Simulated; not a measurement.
# AlB2As3: from a guess to a relaxed structure, part 2 of 2

The task: take a trial cell of AlB2As3 to zero force and stress.

DFT PBE, scalar-relativistic, plane waves, PAW.

**4. Relaxation on the finer mesh**

The end of the coarse run is made exact in the group found at a tolerance of 0.06 Å and reduced to its primitive cell.

File input.yaml:

```yaml
crystal:
  lattice:
    - [4.782112712, 0.0, 0.0]
    - [-2.391056356, 4.1414310924, 0.0]
    - [0.0, 0.0, 7.7357823381]
  atoms:
    - { symbol: Al, position: [0.0, 0.0, 0.5] }
    - { symbol: B, position: [0.0, 0.0, 0.2361790875] }
    - { symbol: B, position: [0.0, 0.0, 0.7638209125] }
    - { symbol: As, position: [0.3333333333, 0.6666666667, 0.5] }
    - { symbol: As, position: [0.6666666667, 0.3333333333, 0.5] }
    - { symbol: As, position: [0.0, 0.0, 0.0] }
basis:
  ecutwfc: 420
kpoints:
  mp_grid: { grid: [12, 12, 6] }
hamiltonian:
  xc: pbe
scf:
  occupations: { method: gaussian, width: 0.1 }
output:
  forces: true
  stress: true
  eigenvalues: true
  write_density: true
  write_potential: true
  elf: true
  volumetric_format: npy
relax:
  adjacent_minimum: "off"
  f_tol: 0.01
  max_steps: 80
  cell: { stress_tol: 0.05 }
```

The run is started by

```
dft run input.yaml --threads 1 --pin off --max-ram 2560MiB --backend cpu --events-out ev --progress --plain --runs-dir out
```

The log of the run, cut to the lines that bear on the results:

```text
Warning: RAYON_NUM_THREADS=1 ignored (pool sized by the plan → 1); use --threads N
[...]
Pseudopotentials: kind: paw
Pseudopotential: Al, paw, valence charge 3, recommended cutoff 420 eV (normal), Al.paw
Pseudopotential: B, paw, valence charge 3, recommended cutoff 420 eV (normal), B.paw
Pseudopotential: As, paw, valence charge 15, recommended cutoff 420 eV (normal), As.paw
Functional definition: PBE
[...]
Crystal: 6 atoms, lattice volume = 153.206 Å³
Basis set: ecut = 420 eV, 2971 PW (Γ), exchange–correlation on 64×64×108 points (8 copies of the dense FFT grid, shifted against one another)
Bands: 33, of which v1, the nominal top of the filled ones, is band 27 counted from 1 (26 counted from 0)
Symmetry: 24 space group operations
Space group: P6/mmm (ITA 191), of the structure as read, at distance tolerance 5.4e-5 Å
k-points: 76 of 864
[...]
  P = ⅓ Tr σ = -0.0001 GPa (-0.001 kbar)
--- Band table (eV; the first three rows and the last of 76) ---
[...]
--- Relaxed structure (3 steps of the walk, 3 accepted, 1 SCFs on fresh bases) ---
  F+E_penalty+E_count = -15410.87668013 eV   max|allowed force component| = 1.696e-3 eV/Å   (the final SCF, on the basis selected at the relaxed cell)
  cell:  # Å, volume = 154.0504 Å³
    - [4.798107098501991, 6.501240706181492e-34, 0.0]
    - [-2.3990535492509957, 4.155282637381168, 0.0]
    - [0.0, 0.0, 7.726670005920492]
  atoms:
    - { symbol: Al, position: [6.937684955765044e-36, 5.974468590223019e-36, 0.5000000000000001] }
    - { symbol: B, position: [2.465528395778829e-36, -1.2917769924806543e-36, 0.23657632549541308] }
    - { symbol: B, position: [2.4979781397103567e-36, -8.073606203004092e-37, 0.7634236745045871] }
    - { symbol: As, position: [0.3333333333333334, 0.666666666666667, 0.5000000000000001] }
    - { symbol: As, position: [0.6666666666666669, 0.3333333333333334, 0.5000000000000001] }
    - { symbol: As, position: [5.5018256045864086e-36, 6.458884962403263e-36, 0.0] }
```

Run time: 1.7 min. Hardware: 1 thread of Arm Neoverse V1, shared host; peak memory 0.66 GiB.

The steps of the relaxation:

| step | E - E(step 1) (eV/cell) | largest force component (eV/Å) | pressure (GPa) | volume (Å³) |
| --- | --- | --- | --- | --- |
| 1 | 0.0000 | 0.0839 | 0.18 | 153.21 |
| 2 | -0.0010 | 0.0305 | -0.07 | 154.26 |
| 3 | -0.0011 | 0.0017 | 0.00 | 154.05 |
| 4 | -0.0013 | 0.0017 | 0.00 | 154.05 |

Step 1 is the start. Step 4 repeats the geometry before it on a plane-wave basis chosen anew for that cell, so its energy need not be comparable with the rows above.

|  | before | after | change |
| --- | --- | --- | --- |
| a (Å) | 4.782 | 4.798 | +0.3 % |
| b (Å) | 4.782 | 4.798 | +0.3 % |
| c (Å) | 7.736 | 7.727 | -0.1 % |
| volume (Å³/atom) | 25.53 | 25.68 | +0.6 % |
| shortest distance (Å) | 1.827 | 1.828 | +0.1 % |
| space group (0.01 Å) | P6/mmm | P6/mmm | same |

Forces and stress were held to the start's 24 operations: a distortion of lower symmetry was not tested.

Density in a lattice plane of the grid's cell (edges 4.80 and 7.73 Å, at 0.000 of the third edge), which holds Al and B and As.

Ten even steps from '0' (0.01 e/Å³) to '9' (33.91 e/Å³):
```
31000000000001
00000000000000
00000000000000
00000000000000
00000000000000
00000000000000
00000000000000
00000000000000
00000000000000
00000000000000
00000000000000
00000000000000
00000000000000
00000000000000
00000000000000
00000000000000
00000000000000
00000000000000
31000000000001
94000000000004
```
Columns run along the first of these edges and rows up along the second, over one cell in 14 and 20 even steps from the bottom left corner. Atoms in the plane (fractional): Al at (0.00, 0.50), B at (0.00, 0.24), B at (0.00, 0.76), As at (0.00, 0.00).

ELF in the same plane.

Ten even steps from '0' (0.01) to '9' (0.97):
```
23666400046663
77776300036777
88864100014688
13553000003553
02552000002552
88862000002688
99851111111589
88632222222368
00233333333320
10143344433410
00233333333320
88632222222368
99851111111589
88862000002688
02552000002552
13553000003553
88864100014688
77776300036777
23666400046663
22567400047652
```
Columns run along the first of these edges and rows up along the second, over one cell in 14 and 20 even steps from the bottom left corner. Atoms in the plane (fractional): Al at (0.00, 0.50), B at (0.00, 0.24), B at (0.00, 0.76), As at (0.00, 0.00).

Both are smooth fields of the valence electrons: close to the nuclei they are not physical.

Maxima of ELF outside the ion cores: 0.97 on the B–Al line, 0.9 Å from B; 0.84 on the B–As line, 0.6 Å from B; 0.74 beside As, off the lines to its neighbours, 1.3 Å from As.

**5. A run with other settings**

input.yaml, as its differences from that of step 4:

```diff
@@ -19,11 +19,7 @@
 scf:
-  occupations: { method: gaussian, width: 0.1 }
+  max_iter: 100
 output:
   forces: true
+  eigenvalues: true
   stress: true
-  eigenvalues: true
-  write_density: true
-  write_potential: true
-  elf: true
-  volumetric_format: npy
 relax:
```

The run is started by

```
dft run input.yaml --threads 1 --pin off --max-ram 2560MiB --backend cpu --events-out ev --progress --plain --runs-dir out
```

The log of the run:

```text
Error: YAML parse error: `scf.occupations.method` is required: fixed only where the cell keeps a band gap throughout the run, explicit beside scf.occupations.values (under evaluate: without them), else a smearing such as fermi_dirac (scf.occupations.width is optional; its entry in the input reference gives the default)
```

Wall time 0.02 s (1 thread of Arm Neoverse V1, shared host); peak memory 0.028 GiB.

**6. Diagnosis**

Nothing was computed: the input was turned down at the start. The line that matters: «`scf.occupations.method` is required: fixed only where the cell keeps a band gap throughout the run, explicit beside scf.occupations.values (under evaluate: without them) ...»

In the input, scf.occupations.method is missing; scf.occupations.width is missing. The input leaves out something that has no default.

The cure: set scf.occupations.method to gaussian and scf.occupations.width to 0.1.

**7. Outcome**

This closing draws on all 2 parts. Changes of volume or cell count from the first structure of part 1.

| quantity | value |
| --- | --- |
| symmetry at the end (tolerance 0.05 Å) | space group P6/mmm (No. 191) |
| conventional cell | a = 4.798 Å, b = 4.798 Å, c = 7.727 Å, α = 90.00°, β = 90.00°, γ = 120.00° |
| volume | 25.68 Å³/atom |
| energy over the elements | +1.15 eV/atom |
| gap on the mesh | none (metal) |

What this shows: The space group P6/mmm (No. 191) is kept, and the volume per atom grows by 45.1 % from the first guess. The formation energy is positive, so the separate elements lie lower. No finished test with a distortion of lower symmetry is shown, so the end may be a saddle point.
